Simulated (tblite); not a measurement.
# C2H3NOSi (SMILES N#C[SiH2]C=O), step by step

Wanted: energy and gradient (GFN2-xTB), then energy and gradient, then energy and gradient of C2H3NOSi. The setting varied is the starting guess. Input form: a Python script.

The results are computed with tblite 0.8.0.

5 further runs of the same task are left out: 5 set aside as unsound or not needed.

## (1) The system as given

C2H3NOSi: 8 atoms, total charge 0, spin state singlet. As SMILES, `N#C[SiH2]C=O`. Geometry: relaxed at GFN2-xTB. This is one conformer, not always the lowest.

Bond lengths: N1–C2 1.146 Å, C2–Si3 1.867 Å, Si3–C4 1.925 Å, C4–O5 1.203 Å, Si3–H6 1.463 Å, Si3–H7 1.457 Å, C4–H8 1.112 Å. Angles: N1–C2–Si3 179.8°, C2–Si3–C4 103.9°, Si3–C4–O5 123.3°, C2–Si3–H6 107.0°, C2–Si3–H7 109.2°, C4–Si3–H6 108.5°, C4–Si3–H7 111.4°, Si3–C4–H8 117.3°, O5–C4–H8 119.4°, H6–Si3–H7 116.1°.

## (2) Energy and gradient at GFN2-xTB (run 1)

File input.xyz:

```xyz
8

N     -1.618340    -1.453970     1.783830
C     -0.852400    -0.757080     1.293620
Si     0.399020     0.378190     0.498650
C      0.157160     0.086150    -1.388330
O      1.066670    -0.132910    -2.144340
H     -0.007570     1.747870     0.811940
H      1.736510    -0.006750     0.928760
H     -0.881050     0.138500    -1.784120
```

File xtb_job.py:

```python
import json
import numpy as np
from tblite.interface import Calculator
from tblite.interface import symbols_to_numbers

symbols = list(map(str, np.loadtxt("input.xyz", skiprows=2, usecols=0, dtype=str, ndmin=1)))
numbers = np.array(symbols_to_numbers(symbols))
positions = np.loadtxt("input.xyz", skiprows=2, usecols=(1, 2, 3), ndmin=2) / 0.529177210903

xtb = Calculator("GFN2-xTB", numbers, positions, charge=0, uhf=0)
xtb.set("guess", 0)  # sad
sp = xtb.singlepoint()

print(f"Energy: {sp.get('energy') * 2625.4996:.8f} kJ/mol")
eps = np.atleast_2d(sp.get("orbital-energies")) * 27.211386
occ = np.atleast_2d(sp.get("orbital-occupations"))
filled = occ.sum(axis=0) if eps.shape[0] == 1 else occ[0]
homo = np.nonzero(filled > 0.5)[0].max()
print(f"HOMO {eps[0, homo]:.4f} eV")
if homo + 1 < eps.shape[1]:
    print(f"LUMO {eps[0, homo + 1]:.4f} eV, gap {eps[0, homo + 1] - eps[0, homo]:.4f} eV")
mu = sp.get("dipole") * 2.541746
print(f"Dipole moment: {np.linalg.norm(mu):.4f} D, components " + " ".join(f"{c:.4f}" for c in mu))
q = sp.get("charges")
g = sp.get("gradient")
print("atom     charge      dE/dx        dE/dy        dE/dz   (Eh/bohr)")
for i, s in enumerate(symbols):
    print(f"{s:<2}{i + 1:<3} {q[i]:9.4f} {g[i, 0]:12.7f} {g[i, 1]:12.7f} {g[i, 2]:12.7f}")
print(f"gradient norm {np.linalg.norm(g):.6f} Eh/bohr")
out = {k: np.asarray(sp.get(k)).tolist() for k in ("energy", "gradient", "charges", "dipole", "orbital-energies", "orbital-occupations")}
out.update(symbols=symbols, positions=(positions * 0.529177210903).tolist())
json.dump(out, open("results.json", "w"))
```

Launch:

```console
$ python xtb_job.py
```

What it wrote:

```text
------------------------------------------------------------
  cycle        total energy    energy error   density error
------------------------------------------------------------
      1     -14.12176231726  -1.4319848E+01   3.4794593E-01
      2     -14.32758547100  -2.0582315E-01   1.8508729E-01
      3     -14.35767354811  -3.0088077E-02   1.3676238E-01
      4     -14.42031962615  -6.2646078E-02   4.6516112E-02
      5     -14.42549810769  -5.1784815E-03   1.6290051E-02
      6     -14.42599826701  -5.0015932E-04   7.6027063E-03
      7     -14.42600149006  -3.2230546E-06   5.0184899E-03
      8     -14.42600270718  -1.2171171E-06   2.1833717E-03
      9     -14.42602479776  -2.2090583E-05   6.2775865E-04
     10     -14.42602547125  -6.7349016E-07   2.1750475E-04
     11     -14.42602552822  -5.6967055E-08   7.1514811E-05
     12     -14.42602554348  -1.5258017E-08   1.6041612E-05
------------------------------------------------------------

 total:                                   0.005 sec
Energy: -37875.52429399 kJ/mol
HOMO -10.8241 eV
LUMO -8.3399 eV, gap 2.4842 eV
Dipole moment: 2.7806 D, components 0.8753 2.5995 0.4557
atom     charge      dE/dx        dE/dy        dE/dz   (Eh/bohr)
N 1     -0.1811   -0.0002324   -0.0002393    0.0002517
C 2      0.0046    0.0002318    0.0002080   -0.0003163
Si3      0.4506    0.0000220    0.0000246    0.0000219
C 4      0.1095   -0.0001145    0.0001393    0.0003186
O 5     -0.3111    0.0003550   -0.0001386   -0.0002232
H 6     -0.0524    0.0000052   -0.0000085    0.0000007
H 7     -0.0413   -0.0000181    0.0000027   -0.0000017
H 8      0.0212   -0.0002491    0.0000117   -0.0000516
gradient norm 0.000876 Eh/bohr
```

It took 0.14 s on 1 thread of Intel Xeon Platinum 8259CL at 2.50GHz (Skylake/Cascade Lake), shared host.

## (3) Energy and forces at GFN2-xTB (run 2)

Changes to input.xyz since step 2:

```diff
@@ -1,3 +1,3 @@
 8
-
+start geometry
 N     -1.618340    -1.453970     1.783830
```

File job.py:

```python
# GFN2-xTB energy and gradient
import json
import numpy as np
from tblite.interface import Calculator
from tblite.interface import symbols_to_numbers

symbols = list(map(str, np.loadtxt("input.xyz", skiprows=2, usecols=0, dtype=str, ndmin=1)))
numbers = np.array(symbols_to_numbers(symbols))
positions = np.loadtxt("input.xyz", skiprows=2, usecols=(1, 2, 3), ndmin=2) / 0.529177210903

xtb = Calculator("GFN2-xTB", numbers, positions, charge=0, uhf=0)
xtb.set("guess", 1)  # eeq
res = xtb.singlepoint()

print(f"Total energy: {res.get('energy') * 2625.4996:.8f} kJ/mol")
eps = np.atleast_2d(res.get("orbital-energies")) * 27.211386
occ = np.atleast_2d(res.get("orbital-occupations"))
filled = occ.sum(axis=0) if eps.shape[0] == 1 else occ[0]
homo = np.nonzero(filled > 0.5)[0].max()
print("  MO   occupation   energy/eV")
for i in range(max(0, homo - 4), min(eps.shape[1], homo + 5)):
    print(f"{i + 1:4d} {filled[i]:10.4f} {eps[0, i]:12.4f}")
mu = res.get("dipole") * 2.541746
print(f"|mu|: {np.linalg.norm(mu):.4f} D, components " + " ".join(f"{c:.4f}" for c in mu))
q = res.get("charges")
g = res.get("gradient")
print("atom     charge      dE/dx        dE/dy        dE/dz   (Eh/bohr)")
for i, s in enumerate(symbols):
    print(f"{s:<2}{i + 1:<3} {q[i]:9.4f} {g[i, 0]:12.7f} {g[i, 1]:12.7f} {g[i, 2]:12.7f}")
print(f"gradient norm {np.linalg.norm(g):.6f} Eh/bohr")
out = {k: np.asarray(res.get(k)).tolist() for k in ("energy", "gradient", "charges", "dipole", "orbital-energies", "orbital-occupations")}
out.update(symbols=symbols, positions=(positions * 0.529177210903).tolist())
json.dump(out, open("results.json", "w"))
```

Launch:

```console
$ python job.py
```

What it wrote:

```text
------------------------------------------------------------
  cycle        total energy    energy error   density error
------------------------------------------------------------
      1     -14.35154715247  -1.4549633E+01   2.7758311E-01
      2     -14.38781597904  -3.6268827E-02   1.7194915E-01
      3     -14.37079854678   1.7017432E-02   1.1793104E-01
      4     -14.42055876386  -4.9760217E-02   4.5455218E-02
      5     -14.42586672046  -5.3079566E-03   2.0776603E-02
      6     -14.42586609254   6.2791085E-07   5.6250691E-03
      7     -14.42601558284  -1.4949029E-04   3.2784546E-03
      8     -14.42602126700  -5.6841570E-06   1.1770973E-03
      9     -14.42602543803  -4.1710380E-06   3.4120628E-04
     10     -14.42602553489  -9.6860930E-08   1.4046264E-04
     11     -14.42602553822  -3.3262477E-09   3.7170579E-05
     12     -14.42602554321  -4.9945879E-09   1.9205320E-05
------------------------------------------------------------

 total:                                   0.005 sec
Total energy: -37875.52429330 kJ/mol
  MO   occupation   energy/eV
   9     2.0000     -13.6537
  10     2.0000     -13.5276
  11     2.0000     -12.7295
  12     2.0000     -11.7079
  13     2.0000     -10.8241
  14     0.0000      -8.3398
  15     0.0000      -7.3801
  16     0.0000      -7.1674
  17     0.0000      -5.9744
|mu|: 2.7807 D, components 0.8755 2.5996 0.4557
atom     charge      dE/dx        dE/dy        dE/dz   (Eh/bohr)
N 1     -0.1811   -0.0002330   -0.0002399    0.0002521
C 2      0.0046    0.0002323    0.0002084   -0.0003167
Si3      0.4506    0.0000221    0.0000250    0.0000218
C 4      0.1096   -0.0001150    0.0001392    0.0003188
O 5     -0.3111    0.0003553   -0.0001386   -0.0002235
H 6     -0.0524    0.0000052   -0.0000085    0.0000006
H 7     -0.0413   -0.0000180    0.0000026   -0.0000016
H 8      0.0212   -0.0002490    0.0000117   -0.0000517
gradient norm 0.000877 Eh/bohr
```

Run time: 0.14 s. Hardware: 1 thread of Intel Xeon Platinum 8259CL at 2.50GHz (Skylake/Cascade Lake), shared host.

## (4) Energy and gradient at GFN2-xTB (run 3)

File molecule.xyz:

```xyz
8
start geometry
N     -1.618340    -1.453970     1.783830
C     -0.852400    -0.757080     1.293620
Si     0.399020     0.378190     0.498650
C      0.157160     0.086150    -1.388330
O      1.066670    -0.132910    -2.144340
H     -0.007570     1.747870     0.811940
H      1.736510    -0.006750     0.928760
H     -0.881050     0.138500    -1.784120
```

File job.py:

```python
"""GFN2-xTB energy and gradient"""
import json
import numpy as np
from tblite.interface import Calculator
from tblite.interface import symbols_to_numbers

symbols = list(map(str, np.loadtxt("molecule.xyz", skiprows=2, usecols=0, dtype=str, ndmin=1)))
numbers = np.array(symbols_to_numbers(symbols))
positions = np.loadtxt("molecule.xyz", skiprows=2, usecols=(1, 2, 3), ndmin=2) / 0.5291772

tb = Calculator("GFN2-xTB", numbers, positions, charge=0, uhf=0)
tb.set("guess", 2)  # eeqbc
sp = tb.singlepoint()

print(f"Total energy: {sp.get('energy') * 2625.4996:.8f} kJ/mol")
eps = np.atleast_2d(sp.get("orbital-energies")) * 27.211386
occ = np.atleast_2d(sp.get("orbital-occupations"))
filled = occ.sum(axis=0) if eps.shape[0] == 1 else occ[0]
homo = np.nonzero(filled > 0.5)[0].max()
print(f"HOMO {eps[0, homo]:.4f} eV")
if homo + 1 < eps.shape[1]:
    print(f"LUMO {eps[0, homo + 1]:.4f} eV, gap {eps[0, homo + 1] - eps[0, homo]:.4f} eV")
mu = sp.get("dipole") * 2.541746
print(f"Dipole moment: {np.linalg.norm(mu):.4f} D, components " + " ".join(f"{c:.4f}" for c in mu))
q = sp.get("charges")
g = sp.get("gradient")
print("atom     charge      dE/dx        dE/dy        dE/dz   (Eh/bohr)")
for i, s in enumerate(symbols):
    print(f"{s:<2}{i + 1:<3} {q[i]:9.4f} {g[i, 0]:12.7f} {g[i, 1]:12.7f} {g[i, 2]:12.7f}")
print(f"gradient norm {np.linalg.norm(g):.6f} Eh/bohr")
out = {k: np.asarray(sp.get(k)).tolist() for k in ("energy", "gradient", "charges", "dipole", "orbital-energies", "orbital-occupations")}
out.update(symbols=symbols, positions=(positions * 0.529177210903).tolist())
json.dump(out, open("results.json", "w"))
```

Launch:

```console
$ python job.py
```

What it wrote:

```text
------------------------------------------------------------
  cycle        total energy    energy error   density error
------------------------------------------------------------
      1     -14.39409228465  -1.4592178E+01   2.7800795E-01
      2     -14.41890381799  -2.4811533E-02   1.5567091E-01
      3     -14.40185843779   1.7045380E-02   7.8315157E-02
      4     -14.42238168490  -2.0523247E-02   2.6533989E-02
      5     -14.42585354529  -3.4718604E-03   1.3844343E-02
      6     -14.42601126784  -1.5772255E-04   6.0657226E-03
      7     -14.42601159287  -3.2503794E-07   3.0841095E-03
      8     -14.42602350968  -1.1916806E-05   8.7490510E-04
      9     -14.42602541052  -1.9008394E-06   3.6185601E-04
     10     -14.42602546446  -5.3943353E-08   1.5403271E-04
     11     -14.42602552983  -6.5370291E-08   5.7328406E-05
     12     -14.42602554223  -1.2394757E-08   2.4020261E-05
     13     -14.42602554376  -1.5299477E-09   2.6263192E-06
------------------------------------------------------------

 total:                                   0.005 sec
Total energy: -37875.52429473 kJ/mol
HOMO -10.8241 eV
LUMO -8.3398 eV, gap 2.4843 eV
Dipole moment: 2.7806 D, components 0.8753 2.5996 0.4558
atom     charge      dE/dx        dE/dy        dE/dz   (Eh/bohr)
N 1     -0.1811   -0.0002324   -0.0002393    0.0002518
C 2      0.0046    0.0002318    0.0002080   -0.0003164
Si3      0.4506    0.0000221    0.0000251    0.0000226
C 4      0.1096   -0.0001134    0.0001388    0.0003171
O 5     -0.3112    0.0003541   -0.0001383   -0.0002225
H 6     -0.0524    0.0000052   -0.0000087    0.0000007
H 7     -0.0413   -0.0000182    0.0000026   -0.0000016
H 8      0.0212   -0.0002492    0.0000118   -0.0000516
gradient norm 0.000875 Eh/bohr
```

Run time: 0.14 s. Hardware: 1 thread of Intel Xeon Platinum 8259CL at 2.50GHz (Skylake/Cascade Lake), shared host.

## (5) Outcome

| quantity | value |
| --- | --- |
| run 1, GFN2-xTB: total energy | -14.42603 Eh |
| run 1, GFN2-xTB: dipole moment | 2.78 D |
| run 1, GFN2-xTB: HOMO energy | -10.82 eV |
| run 1, GFN2-xTB: LUMO energy | -8.34 eV |
| run 1, GFN2-xTB: HOMO–LUMO gap | 2.48 eV |
| run 1, GFN2-xTB: largest force on an atom | 0.023 eV/Å |

What this shows: Mulliken charges (run 3, GFN2-xTB) run from -0.31 on O5 to +0.45 on Si3.
